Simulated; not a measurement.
# SrAs2Ru2: one candidate structure, part 3 of 3

Aim: relax SrAs2Ru2 from this start, YAl2Si2 type (P-3m1, No. 164), and see where it ends.

DFT PBE, scalar-relativistic, plane waves, PAW. Earlier steps stand in the parts before.

## (4) Full relaxation

Contents of input.yaml:

```yaml
crystal:
  lattice:
    - [4.0838125812, 0.0, 0.0]
    - [-2.0419062906, 3.5366854397, 0.0]
    - [0.0, 0.0, 7.2520193588]
  atoms:
    - { symbol: Sr, position: [0.0, 0.0, 0.0] }
    - { symbol: As, position: [0.3333333333, 0.6666666667, 0.7103952805] }
    - { symbol: As, position: [0.6666666667, 0.3333333333, 0.2896047195] }
    - { symbol: Ru, position: [0.3333333333, 0.6666666667, 0.3754402008] }
    - { symbol: Ru, position: [0.6666666667, 0.3333333333, 0.6245597992] }
basis:
  ecutwfc: 420
kpoints:
  mp_grid: { grid: [12, 12, 6] }
hamiltonian:
  xc: pbe
scf:
  occupations: { method: gaussian, width: 0.1 }
output:
  forces: true
  stress: true
  eigenvalues: true
relax:
  adjacent_minimum: "off"
  f_tol: 0.01
  max_steps: 80
  cell: { stress_tol: 0.05 }
```

On the command line:

```bash
$ dft run input.yaml --threads 1 --pin off --max-ram 2560MiB --backend cpu --events-out ev --progress --plain --runs-dir out
```

Log:

```text
Warning: RAYON_NUM_THREADS=1 ignored (pool sized by the plan → 1); use --threads N
Engine: dft, aarch64-unknown-linux-gnu
Pseudopotentials: kind: paw
Pseudopotential: Sr, paw, valence charge 10, recommended cutoff 420 eV (normal), Sr.paw
Pseudopotential: As, paw, valence charge 15, recommended cutoff 420 eV (normal), As.paw
Pseudopotential: Ru, paw, valence charge 16, recommended cutoff 420 eV (normal), Ru.paw
Functional definition: PBE
  parameter kappa = 0.804
  parameter beta = 0.06672455060314922
  exchange = pbe_x(kappa = kappa, mu = beta*pi^2/3)
  correlation = pbe_c(beta = beta)
Crystal: 5 atoms, lattice volume = 104.742 Å³
Basis set: ecut = 420 eV, 2029 PW (Γ), exchange–correlation on 60×60×100 points (8 copies of the dense FFT grid, shifted against one another)
Bands: 44, of which v1, the nominal top of the filled ones, is band 36 counted from 1 (35 counted from 0)
Symmetry: 12 space group operations
Space group: P-3m1 (ITA 164), of the structure as read, at distance tolerance 4.7e-5 Å
k-points: 100 of 864
Non-local potential: Sr, projectors of the file, l = 0: 3, l = 1: 2, l = 2: 2
Non-local potential: As, projectors of the file, l = 0: 2, l = 1: 2, l = 2: 3, l = 3: 1
Non-local potential: Ru, projectors of the file, l = 0: 3, l = 1: 2, l = 2: 2, l = 3: 1
PAW form: soft (Blöchl's): semilocal exchange-correlation on the pseudo side does not see the compensation charge
PAW one-centre angular grid: Sr, 110 points (default); XC on 64 Gauss nodes
PAW one-centre angular grid: As, 590 points (default); XC on 64 Gauss nodes
PAW one-centre angular grid: Ru, 590 points (default); XC on 64 Gauss nodes
Initial density: superposition of atomic densities (neutral atoms: chi_scale 0, normalization atom), corrected by the library's trained network
Initial wavefunctions: pseudopotential atomic-orbital guess
Functional: x = pbe(κ = 0.804, μ = 0.2195149727645171), c = pbe(β = 0.06672455060314922)
SCF iter   1: F=—  HF=-25016.193319 eV  |F-HF|=—  |Δ(HF+E_count)|=         —  Δρ=5.50e-3  dr2=4.86e-2  ethr=1.77e-3  ⟨swp⟩=7.8  Hψ=18947  notcnv=0
preconditioner: auto → Kerker (q_TF=auto, 2.563 Å⁻¹)  [metal: Δε(μ)=0.024 eV  Ē_g=9.202 eV  σ=0.100 eV  W_gap=0.14  n_scr=34 (ndim 8)  ℏωp=21.2 eV  f_vac=0.002  D(μ)=3.41/eV (n_scr^D=22)]
SCF iter   2: F=—  HF=-25016.197198 eV  |F-HF|=—  |Δ(HF+E_count)|=   3.88e-3  Δρ=2.80e-3  dr2=5.26e-3  ethr=6.75e-5  ⟨swp⟩=1.8  Hψ=5544  notcnv=0
SCF iter   3: F=—  HF=-25016.196652 eV  |F-HF|=—  |Δ(HF+E_count)|=   5.46e-4  Δρ=8.78e-4  dr2=1.44e-3  ethr=7.31e-6  ⟨swp⟩=2.2  Hψ=5509  notcnv=0
SCF iter   4: F=—  HF=-25016.196487 eV  |F-HF|=—  |Δ(HF+E_count)|=   1.65e-4  Δρ=2.94e-4  dr2=3.82e-4  ethr=2.00e-6  ⟨swp⟩=1.7  Hψ=4434  notcnv=0
SCF iter   5: F=—  HF=-25016.196451 eV  |F-HF|=—  |Δ(HF+E_count)|=   3.62e-5  Δρ=1.31e-4  dr2=7.75e-5  ethr=5.30e-7  ⟨swp⟩=2.0  Hψ=6679  notcnv=0
SCF iter   6: F=—  HF=-25016.196420 eV  |F-HF|=—  |Δ(HF+E_count)|=   3.09e-5  Δρ=6.89e-5  dr2=2.21e-5  ethr=1.08e-7  ⟨swp⟩=2.0  Hψ=5184  notcnv=0
SCF iter   7: F=—  HF=-25016.196419 eV  |F-HF|=—  |Δ(HF+E_count)|=   1.51e-6  Δρ=3.01e-5  dr2=3.38e-6  ethr=3.06e-8  ⟨swp⟩=2.0  Hψ=5754  notcnv=0
SCF iter   8: F=—  HF=-25016.196419 eV  |F-HF|=—  |Δ(HF+E_count)|=   4.67e-8  Δρ=8.80e-6  dr2=2.13e-7  ethr=4.69e-9  ⟨swp⟩=2.0  Hψ=5883  notcnv=0
SCF iter   9: F=-25016.196419 eV  HF=-25016.196419 eV  |F-HF|=2.28e-8  |Δ(HF+E_count)|=   2.09e-8  Δρ=2.71e-6  dr2=2.86e-8  ethr=1.39e-10  ⟨swp⟩=9.8  Hψ=16943  notcnv=0
SCF 1 converged in 9 iterations: F = -25016.196419 eV  dr2 = 2.86e-8
relax step   1: F+E_penalty+E_count = -25016.19641859 eV  Δ(F+E_penalty+E_count) = +0.000e0 eV  max|allowed force component| = 1.335e-1 eV/Å  Δτ_max = 0.0000 Å  P = +0.101 GPa  Ω = 104.742 Å³  (9 SCF iters, dr2 threshold 1.00e-7 eV, accepted)
Crystal: 5 atoms, lattice volume = 105.275 Å³
Initial density: handed on by an earlier stage of this run
Initial wavefunctions: those handed on with the density
iter 1 solved again at ethr=1.06e-5 eV; its pass at ethr=3.10e-3 eV (dr2=7.66e-3 eV) is discarded
SCF iter   1: F=—  HF=-25016.202072 eV  |F-HF|=—  |Δ(HF+E_count)|=         —  Δρ=2.47e-3  dr2=7.83e-3  ethr=1.06e-5  ⟨swp⟩=2.0  Hψ=19641  notcnv=0
preconditioner: auto → Kerker (q_TF=auto, 2.561 Å⁻¹)  [metal: Δε(μ)=0.021 eV  Ē_g=9.188 eV  σ=0.100 eV  W_gap=0.12  n_scr=34 (ndim 8)  ℏωp=21.1 eV  f_vac=0.002  D(μ)=3.31/eV (n_scr^D=22)]
SCF iter   2: F=—  HF=-25016.201157 eV  |F-HF|=—  |Δ(HF+E_count)|=   9.16e-4  Δρ=1.19e-3  dr2=2.07e-3  ethr=1.06e-5  ⟨swp⟩=1.0  Hψ=4400  notcnv=0
SCF iter   3: F=—  HF=-25016.200851 eV  |F-HF|=—  |Δ(HF+E_count)|=   3.05e-4  Δρ=2.28e-4  dr2=8.73e-5  ethr=2.87e-6  ⟨swp⟩=1.5  Hψ=4496  notcnv=0
SCF iter   4: F=—  HF=-25016.200795 eV  |F-HF|=—  |Δ(HF+E_count)|=   5.64e-5  Δρ=6.13e-5  dr2=6.12e-6  ethr=1.21e-7  ⟨swp⟩=2.5  Hψ=5751  notcnv=0
SCF iter   5: F=—  HF=-25016.200795 eV  |F-HF|=—  |Δ(HF+E_count)|=   9.50e-8  Δρ=2.66e-5  dr2=1.46e-6  ethr=8.50e-9  ⟨swp⟩=2.0  Hψ=7101  notcnv=0
SCF iter   6: F=-25016.200794 eV  HF=-25016.200794 eV  |F-HF|=2.29e-7  |Δ(HF+E_count)|=   4.54e-7  Δρ=1.08e-5  dr2=2.77e-7  ethr=6.94e-10  ⟨swp⟩=6.7  Hψ=18227  notcnv=0
SCF 2 converged in 6 iterations: F = -25016.200794 eV  dr2 = 2.77e-7
relax step   2: F+E_penalty+E_count = -25016.20079422 eV  Δ(F+E_penalty+E_count) = -4.376e-3 eV  max|allowed force component| = 3.220e-2 eV/Å  Δτ_max = 0.0188 Å  P = -0.252 GPa  Ω = 105.275 Å³  energy of the carried Pulay correction = -9.615e-5 eV  (6 SCF iters, dr2 threshold 5.00e-7 eV, accepted)
Crystal: 5 atoms, lattice volume = 105.025 Å³
iter 1 solved again at ethr=5.31e-7 eV; its pass at ethr=3.10e-3 eV (dr2=3.82e-4 eV) is discarded
SCF iter   1: F=—  HF=-25016.201161 eV  |F-HF|=—  |Δ(HF+E_count)|=         —  Δρ=3.42e-4  dr2=3.98e-4  ethr=5.31e-7  ⟨swp⟩=2.0  Hψ=19103  notcnv=0
preconditioner: auto → Kerker (q_TF=auto, 2.562 Å⁻¹)  [metal: Δε(μ)=0.016 eV  Ē_g=9.198 eV  σ=0.100 eV  W_gap=0.09  n_scr=34 (ndim 8)  ℏωp=21.1 eV  f_vac=0.002  D(μ)=3.33/eV (n_scr^D=22)]
SCF iter   2: F=—  HF=-25016.201132 eV  |F-HF|=—  |Δ(HF+E_count)|=   2.84e-5  Δρ=1.83e-4  dr2=1.46e-4  ethr=5.31e-7  ⟨swp⟩=1.0  Hψ=4400  notcnv=0
SCF iter   3: F=—  HF=-25016.201065 eV  |F-HF|=—  |Δ(HF+E_count)|=   6.74e-5  Δρ=4.00e-5  dr2=9.54e-6  ethr=2.03e-7  ⟨swp⟩=1.1  Hψ=4416  notcnv=0
SCF iter   4: F=—  HF=-25016.201063 eV  |F-HF|=—  |Δ(HF+E_count)|=   1.52e-6  Δρ=2.08e-5  dr2=1.21e-6  ethr=1.33e-8  ⟨swp⟩=2.0  Hψ=6658  notcnv=0
SCF iter   5: F=—  HF=-25016.201063 eV  |F-HF|=—  |Δ(HF+E_count)|=   3.71e-7  Δρ=1.22e-5  dr2=2.40e-7  ethr=1.68e-9  ⟨swp⟩=2.0  Hψ=7039  notcnv=0
SCF iter   6: F=-25016.201063 eV  HF=-25016.201063 eV  |F-HF|=7.60e-9  |Δ(HF+E_count)|=   1.12e-8  Δρ=3.20e-6  dr2=1.55e-8  ethr=2.72e-10  ⟨swp⟩=5.2  Hψ=15277  notcnv=0
SCF 3 converged in 6 iterations: F = -25016.201063 eV  dr2 = 1.55e-8
relax step   3: F+E_penalty+E_count = -25016.20106304 eV  Δ(F+E_penalty+E_count) = -2.688e-4 eV  max|allowed force component| = 1.299e-2 eV/Å  Δτ_max = 0.0027 Å  P = +0.075 GPa  Ω = 105.025 Å³  energy of the carried Pulay correction = -5.108e-5 eV  (6 SCF iters, dr2 threshold 1.96e-7 eV, accepted)
Crystal: 5 atoms, lattice volume = 105.077 Å³
iter 1 solved again at ethr=1.73e-8 eV; its pass at ethr=3.10e-3 eV (dr2=1.25e-5 eV) is discarded
SCF iter   1: F=—  HF=-25016.201121 eV  |F-HF|=—  |Δ(HF+E_count)|=         —  Δρ=6.47e-5  dr2=1.31e-5  ethr=1.73e-8  ⟨swp⟩=2.0  Hψ=19112  notcnv=0
preconditioner: auto → Kerker (q_TF=auto, 2.562 Å⁻¹)  [metal: Δε(μ)=0.016 eV  Ē_g=9.196 eV  σ=0.100 eV  W_gap=0.09  n_scr=34 (ndim 8)  ℏωp=21.1 eV  f_vac=0.002  D(μ)=3.32/eV (n_scr^D=22)]
SCF iter   2: F=—  HF=-25016.201074 eV  |F-HF|=—  |Δ(HF+E_count)|=   4.68e-5  Δρ=3.33e-5  dr2=4.48e-6  ethr=1.73e-8  ⟨swp⟩=1.0  Hψ=4400  notcnv=0
SCF iter   3: F=—  HF=-25016.201074 eV  |F-HF|=—  |Δ(HF+E_count)|=   5.09e-7  Δρ=7.09e-6  dr2=2.95e-7  ethr=6.23e-9  ⟨swp⟩=1.1  Hψ=4415  notcnv=0
SCF iter   4: F=—  HF=-25016.201074 eV  |F-HF|=—  |Δ(HF+E_count)|=   4.42e-8  Δρ=3.26e-6  dr2=3.02e-8  ethr=4.10e-10  ⟨swp⟩=2.0  Hψ=6692  notcnv=0
iter 5 did not close the SCF: its close was put off for the readings that it lacked (scf_convergence_deferred on its scf_iter line)
SCF iter   5: F=-25016.201074 eV  HF=-25016.201074 eV  |F-HF|=8.04e-10  |Δ(HF+E_count)|=   1.14e-8  Δρ=1.96e-6  dr2=6.25e-9  ethr=4.19e-11  ⟨swp⟩=2.0  Hψ=6988  notcnv=0
SCF iter   6: F=-25016.201074 eV  HF=-25016.201074 eV  |F-HF|=2.36e-10  |Δ(HF+E_count)|=  1.96e-10  Δρ=5.02e-7  dr2=4.00e-10  ethr=8.68e-12  ⟨swp⟩=2.0  Hψ=15002  notcnv=0
SCF 4 converged in 6 iterations: F = -25016.201074 eV  dr2 = 4.00e-10
relax step   4: F+E_penalty+E_count = -25016.20107387 eV  Δ(F+E_penalty+E_count) = -1.084e-5 eV  max|allowed force component| = 1.606e-3 eV/Å  Δτ_max = 0.0006 Å  P = +0.001 GPa  Ω = 105.077 Å³  energy of the carried Pulay correction = -6.053e-5 eV  (6 SCF iters, dr2 threshold 2.20e-8 eV, accepted)
Initial wavefunctions: pseudopotential atomic-orbital guess (no wavefunctions were taken with the density)
iter 1 solved again at ethr=1.25e-5 eV; its pass at ethr=3.10e-3 eV (dr2=9.00e-3 eV) is discarded
SCF iter   1: F=—  HF=-25016.201124 eV  |F-HF|=—  |Δ(HF+E_count)|=         —  Δρ=2.64e-5  dr2=5.01e-7  ethr=1.25e-5  ⟨swp⟩=2.2  Hψ=25163  notcnv=0
eigensolver tolerance schedule: the retry pair's looser diagonalisation over-reported the residual by 17969.29 of it (diagonalisation noise at an unbounded share of the residual, at the tolerance the schedule requests for it); recorded, not acted on — ethr = c·dr2/N_el stays at c = 1.0e-1
SCF iter   2: F=—  HF=-25016.201131 eV  |F-HF|=—  |Δ(HF+E_count)|=   6.69e-6  Δρ=1.11e-5  dr2=6.45e-8  ethr=6.96e-10  ⟨swp⟩=4.0  Hψ=13300  notcnv=0
SCF iter   3: F=—  HF=-25016.201131 eV  |F-HF|=—  |Δ(HF+E_count)|=   1.56e-8  Δρ=7.60e-6  dr2=3.21e-8  ethr=8.96e-11  ⟨swp⟩=1.0  Hψ=4450  notcnv=0
SCF iter   4: F=—  HF=-25016.201131 eV  |F-HF|=—  |Δ(HF+E_count)|=   2.03e-8  Δρ=3.52e-6  dr2=1.00e-8  ethr=4.45e-11  ⟨swp⟩=1.7  Hψ=4485  notcnv=0
SCF iter   5: F=—  HF=-25016.201131 eV  |F-HF|=—  |Δ(HF+E_count)|=  4.66e-10  Δρ=1.74e-6  dr2=3.22e-9  ethr=1.40e-11  ⟨swp⟩=2.9  Hψ=6853  notcnv=0
SCF iter   6: F=—  HF=-25016.201131 eV  |F-HF|=—  |Δ(HF+E_count)|=  6.48e-10  Δρ=1.03e-6  dr2=8.94e-10  ethr=4.47e-12  ⟨swp⟩=1.2  Hψ=4438  notcnv=0
SCF iter   7: F=—  HF=-25016.201131 eV  |F-HF|=—  |Δ(HF+E_count)|=  2.47e-10  Δρ=4.49e-7  dr2=1.61e-10  ethr=1.24e-12  ⟨swp⟩=2.0  Hψ=5235  notcnv=0
SCF iter   8: F=-25016.201131 eV  HF=-25016.201131 eV  |F-HF|=3.64e-12  |Δ(HF+E_count)|=  5.09e-11  Δρ=5.07e-8  dr2=3.21e-12  ethr=1.00e-12  ⟨swp⟩=5.1  Hψ=15531  notcnv=0
SCF 5 converged in 8 iterations: F = -25016.201131 eV  dr2 = 3.21e-12
relax step   5: F+E_penalty+E_count = -25016.20113099 eV  Δ(F+E_penalty+E_count) = -5.712e-5 eV  max|allowed force component| = 1.604e-3 eV/Å  Δτ_max = 0.0000 Å  P = +0.001 GPa  Ω = 105.077 Å³  stress off target by 1.35e-2 GPa  SCF on the basis re-selected at this cell (its energy is not comparable with the rows above)  (8 SCF iters)
basis re-selected at this cell: Δ(F+E_penalty+E_count) = -5.712e-5 eV, ΔP = -0.000 GPa vs the last step (what re-selecting the basis moved, of the pressure what is left beyond the Pulay correction that the steps carried, after the strain that the cell walked since its last selection, with what the two solves' SCF thresholds leave and, on support functions, any second-order correction that the steps lacked; it is no measure of the basis error at this ecutwfc). This SCF's stress stands 1.35e-2 GPa from its target on what of the cell is left free (relax.cell.stress_tol is 5.00e-2 GPa) and its largest allowed force component is 1.60e-3 eV/Å (relax.f_tol is 1.00e-2 eV/Å): within both
SCF converged after 8 iterations
Free energy (F): -25016.201131 eV
Harris-Foulkes:  -25016.201131 eV  (|F-HF|=3.64e-12)
Internal energy: -25016.184509 eV  (E = F + TS)
E sigma→0 (E₀):  -25016.192820 eV
Entropy (-TS):   -0.016622 eV (-3.324 meV/atom)
Fermi energy:    12.885031 eV
--- Per-component energies (eV) ---
  E_band       = -865.598574
  E_kinetic    = 1486.767595
  E_local      = -9129.684629  (includes V_loc(G=0)·N_el)
  E_nonlocal   = -445.654350
  E_hartree    = 4025.265452
  E_xc         = -713.145658
  E_vxc        = -799.559494  (∫ρ·V_xc dr)
  E_paw        = -13291.827271  (= ΣΔE_a)
  E_vpaw       = -27.998148  (= ΣTr[D̂ρ^β])
  E_aug_tail   = -0.000359  (compensation charges beyond the density's cutoff)
  E_ewald      = -6947.905288
  E_smearing   = -0.016622  (= −TS)
  E_closure    = -0.000000  (closes the sum)
  Σ components = -25016.201131   (vs F -25016.201131, Δ=0.00e0)
--- Forces (eV/Å), atoms counted from 1 ---
  atom   1  Sr     0.00000000    -0.00000000     0.00000000
  atom   2  As    -0.00000000    -0.00000000     0.00118369
  atom   3  As     0.00000000     0.00000000    -0.00118369
  atom   4  Ru    -0.00000000    -0.00000000    -0.00160423
  atom   5  Ru    -0.00000000     0.00000000     0.00160423
  max |Σ_I F_I| component: 1.62e-17 eV/Å
--- Stress (GPa, compression-positive) ---
       -0.004826      -0.000000       0.000000
        0.000000      -0.004826      -0.000000
        0.000000      -0.000000       0.013496
  P = ⅓ Tr σ = 0.0013 GPa (0.013 kbar)
--- Band table (eV; the first three rows and the last of 100) ---
  k-point 0: bands = ["-59.3772", "-59.3544", "-29.4725", "-29.4615", "-29.4615", "-29.3876", "-29.3876", "-29.3788", "-22.7916", "-22.7854", "-22.7747", "-22.7747", "-22.7734", "-22.7734", "-22.7506", "-22.7506", "-22.7498", "-22.7498", "-22.2768", "-4.4245", "-4.2597", "-4.2597", "0.6966", "1.6497", "8.3127", "8.4795", "8.4795", "8.7942", "8.7942", "8.9540", "10.7916", "10.7916", "11.6407", "12.4395", "12.4395", "14.6346", "15.0815", "15.0815", "15.7469", "15.9040", "16.4827", "16.4827", "16.9043", "16.9043"]
  k-point 1: bands = ["-59.3772", "-59.3544", "-29.4725", "-29.4615", "-29.4615", "-29.3876", "-29.3876", "-29.3788", "-22.7916", "-22.7853", "-22.7747", "-22.7747", "-22.7734", "-22.7734", "-22.7506", "-22.7506", "-22.7498", "-22.7498", "-22.2768", "-4.4265", "-4.2597", "-4.2597", "0.7486", "1.5936", "8.1559", "8.4582", "8.4582", "8.8170", "8.8170", "9.1477", "10.8176", "10.8176", "11.6565", "12.3989", "12.3989", "14.4486", "15.0661", "15.0661", "15.7295", "16.3013", "16.3303", "16.3303", "17.0543", "17.0543"]
  k-point 2: bands = ["-59.3772", "-59.3544", "-29.4725", "-29.4615", "-29.4615", "-29.3876", "-29.3876", "-29.3788", "-22.7917", "-22.7852", "-22.7747", "-22.7747", "-22.7734", "-22.7734", "-22.7506", "-22.7506", "-22.7498", "-22.7498", "-22.2768", "-4.4307", "-4.2598", "-4.2598", "0.8814", "1.4523", "7.9598", "8.4221", "8.4221", "8.8565", "8.8565", "9.4122", "10.8717", "10.8717", "11.7087", "12.3182", "12.3182", "14.1453", "15.0213", "15.0213", "15.9149", "16.1759", "16.1759", "16.7656", "17.1529", "17.2006"]
  k-point 99: bands = ["-59.3654", "-59.3654", "-29.4845", "-29.4845", "-29.4781", "-29.3774", "-29.3695", "-29.3695", "-22.7872", "-22.7872", "-22.7777", "-22.7773", "-22.7773", "-22.7736", "-22.7556", "-22.7546", "-22.7539", "-22.7539", "-22.2521", "-4.4713", "-4.4713", "-4.3097", "1.8168", "1.8168", "8.2759", "8.2759", "8.8186", "9.4404", "9.4404", "9.6004", "10.1348", "10.4872", "11.5249", "11.5970", "11.5970", "12.3904", "12.3904", "13.8982", "13.8982", "14.7585", "16.6221", "16.6221", "17.9320", "19.5690"]
--- Relaxed structure (4 steps of the walk, 4 accepted, 1 SCFs on fresh bases) ---
  F+E_penalty+E_count = -25016.20113099 eV   max|allowed force component| = 1.604e-3 eV/Å   (the final SCF, on the basis selected at the relaxed cell)
  cell:  # Å, volume = 105.0774 Å³
    - [4.0932764708745255, 9.232501588811096e-33, 4.634625292145123e-19]
    - [-2.0466382354372628, 3.544881408490453, -2.317312646072573e-19]
    - [8.230150544551691e-19, 7.901225232828392e-34, 7.241633317205463]
  atoms:
    - { symbol: Sr, position: [7.299502748486953e-35, 7.260771805494432e-36, 2.9900697139476707e-21] }
    - { symbol: As, position: [0.3333333333333333, 0.6666666666666666, 0.7080357764327054] }
    - { symbol: As, position: [0.6666666666666666, 0.3333333333333333, 0.2919642235672945] }
    - { symbol: Ru, position: [0.3333333333333333, 0.6666666666666666, 0.3726193324173037] }
    - { symbol: Ru, position: [0.6666666666666666, 0.3333333333333333, 0.6273806675826963] }
```

It took 2.1 min on 1 thread of Arm Neoverse V1, shared host; peak memory 0.62 GiB.

The steps of the relaxation:

```
step  E - E(step 1) (eV/cell)  largest force component (eV/Å)  pressure (GPa)  volume (Å³)
   1                   0.0000                          0.1335            0.10       104.74
   2                  -0.0044                          0.0322           -0.25       105.28
   3                  -0.0046                          0.0130            0.07       105.02
   4                  -0.0047                          0.0016            0.00       105.08
   5                  -0.0047                          0.0016            0.00       105.08
```

Step 1 is the start. Step 5 repeats the geometry before it on a plane-wave basis chosen anew for that cell, so its energy need not be comparable with the rows above.

|  | before | after | change |
| --- | --- | --- | --- |
| a (Å) | 4.084 | 4.093 | +0.2 % |
| b (Å) | 4.084 | 4.093 | +0.2 % |
| c (Å) | 7.252 | 7.242 | -0.1 % |
| volume (Å³/atom) | 20.95 | 21.02 | +0.3 % |
| shortest distance (Å) | 2.429 | 2.429 | 0.0 % |
| space group (0.01 Å) | P-3m1 | P-3m1 | same |

Forces and stress were held to the start's 12 operations: a distortion of lower symmetry was not tested.

## (5) Variant: mp_grid.grid [15, 15, 8], hubbard.sites [{species: Ru, l: d, u_eff: 6.0}], hubbard.double_counting fll, dr2_threshold 1.0e-06

Contents of input.yaml:

```yaml
crystal:
  lattice:
    - [4.0932764709, 0.0, 0.0]
    - [-2.0466382354, 3.5448814085, 0.0]
    - [0.0, 0.0, 7.2416333172]
  atoms:
    - { symbol: Sr, position: [0.0, 0.0, 0.0] }
    - { symbol: As, position: [0.3333333333, 0.6666666667, 0.7080357764] }
    - { symbol: As, position: [0.6666666667, 0.3333333333, 0.2919642236] }
    - { symbol: Ru, position: [0.3333333333, 0.6666666667, 0.3726193324] }
    - { symbol: Ru, position: [0.6666666667, 0.3333333333, 0.6273806676] }
basis:
  ecutwfc: 420
kpoints:
  mp_grid: { grid: [15, 15, 8] }
hamiltonian:
  xc: pbe
  hubbard: { sites: [{ species: Ru, l: d, u_eff: 6.0 }], double_counting: fll }
scf:
  occupations: { method: gaussian, width: 0.1 }
  convergence: { dr2_threshold: 1.0e-06 }
output:
  forces: true
  eigenvalues: true
  stress: true
```

On the command line:

```bash
$ dft run input.yaml --threads 1 --pin off --max-ram 2560MiB --backend cpu --events-out ev --progress --plain --runs-dir out
```

Log (excerpt; [...] marks lines left out):

```text
Warning: scf.convergence.dr2_threshold = 1e-6 eV is looser than this run's default, which is 1e-7 eV or tighter. The error in the forces grows as the threshold's square root, so leave the key out unless less accurate forces are enough
Warning: output.stress: scf.convergence.dr2_threshold = 1e-6 eV is looser than the 5e-10 eV advised for a printed stress (1e-10 eV for each atom of the cell: 5). What an SCF threshold leaves in a stress goes as its square root, and in the free energy as the threshold itself, and one [...]
Warning: RAYON_NUM_THREADS=1 ignored (pool sized by the plan → 1); use --threads N
[...]
SCF converged after 11 iterations
Free energy (F): -25005.583270 eV
[...]
E sigma→0 (E₀):  -25005.572257 eV
Entropy (-TS):   -0.022026 eV (-4.405 meV/atom)
Fermi energy:    12.467980 eV
[...]
--- Forces (eV/Å), atoms counted from 1 ---
  atom   1  Sr    -0.00000000     0.00000000     0.00000000
  atom   2  As     0.00000000     0.00000000    -0.07818218
  atom   3  As    -0.00000000     0.00000000     0.07818218
  atom   4  Ru    -0.00000000    -0.00000000    -0.29052036
  atom   5  Ru     0.00000000     0.00000000     0.29052036
[...]
--- Stress (GPa, compression-positive) ---
       -1.801370      -0.000000       0.000000
       -0.000000      -1.801370       0.000000
        0.000000       0.000000      -0.875321
  P = ⅓ Tr σ = -1.4927 GPa (-14.927 kbar)
--- Band table (eV; the first three rows and the last of 192) ---
[...]
Occupation matrices written to <dir>
```

It took 73 s on 1 thread of Arm Neoverse V1, shared host; peak memory 1.3 GiB.

| run | ending | energy change | pressure (GPa) | gap (eV) | force (eV/Å) | cycles | time |
| --- | --- | --- | --- | --- | --- | --- | --- |
| step 4 | converged | 0 | 0.0 | 0.00 | 0.00 | - | 2.1 min |
| variant | converged | +2.12 eV/atom (U changed: no physical gain or loss) | -1.5 | 0.00 | 0.29 | 11 | 73 s |

Changing the k-point mesh, Hubbard U and convergence setting moves the energy by +2.12 eV/atom, and the pressure goes from 0.0 to -1.5 GPa and the largest force goes from 0.00 to 0.29 eV/Å. The U term adds an energy of its own, so the shift says nothing about which run is better.

## (6) Results

The summary covers parts 1 to 3. Changes of volume or cell count from the first structure of part 1.

Formation energies count from the elements, computed with the same settings in runs not shown here.

```
                          quantity                                                                       value
                              cell  a = 4.093 Å, b = 4.093 Å, c = 7.242 Å, α = 90.00°, β = 90.00°, γ = 120.00°
                       space group                                                             P-3m1 (No. 164)
                            volume                                                               21.02 Å³/atom
                   gap on the mesh                                                                none (metal)
formation energy from the elements                                                              -0.464 eV/atom
```

**Reading.** The space group stayed P-3m1, and from the first guess the volume went from 20.97 to 21.02 Å³/atom. With -0.46 eV/atom it lies under the elements, which doesn't yet make it stable against other compounds of them.
